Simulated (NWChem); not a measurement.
# 1,3-cyclohexadiene (C₆H₈); SMILES C1=CCCC=C1

```xyz
14

C     -0.0690    -1.4195    -0.1083
C     -0.1111    -0.7229    -1.2571
C      0.1111     0.7229    -1.2571
C      0.0690     1.4195    -0.1083
C     -0.2426     0.7242     1.1873
C      0.2426    -0.7242     1.1873
H     -0.1982    -2.5061    -0.1112
H     -0.2895    -1.2303    -2.2093
H      0.2895     1.2303    -2.2093
H      0.1982     2.5061    -0.1112
H     -1.3415     0.7495     1.3372
H      0.1866     1.2708     2.0414
H     -0.1866    -1.2708     2.0414
H      1.3415    -0.7495     1.3372
```
Atoms are numbered in this order, from 1.

Results from NWChem. All runs use the structure optimised with PBE0/def2-SVP. COSMO at PBE0/def2-SVP, default radii, gas-phase geometry; f = (ε − 1)/ε scales the surface charges.

```
row            f  electrostatic solvation energy (kcal/mol)
--------  ------  -----------------------------------------
ε = 2.0   0.5000                                      -1.03
ε = 2.4   0.5833                                   withheld
ε = 20.7  0.9517                                      -2.06
ε = 37.5  0.9733                                      -2.11
ε = 78.4  0.9872                                      -2.14
```

**Question.** Fit a straight line of the last column on the one before it, predict the withheld value, and compare with the run.

**Answer.** 
1. Means of the 4 shown rows: x = 0.85305, y = -1.835. Slope Σ(x − x̄)(y − ȳ)/Σ(x − x̄)² = -0.3804/0.1668 = -2.280; intercept 0.110.
2. The shown rows scatter about the line by 0.001 (root mean square); the largest residual is 0.00, at ε = 37.5.
3. At x = 0.5833 (ε = 2.4; inside the shown range) the line gives -1.22.
4. The run gives -1.21, +0.01 from the line.
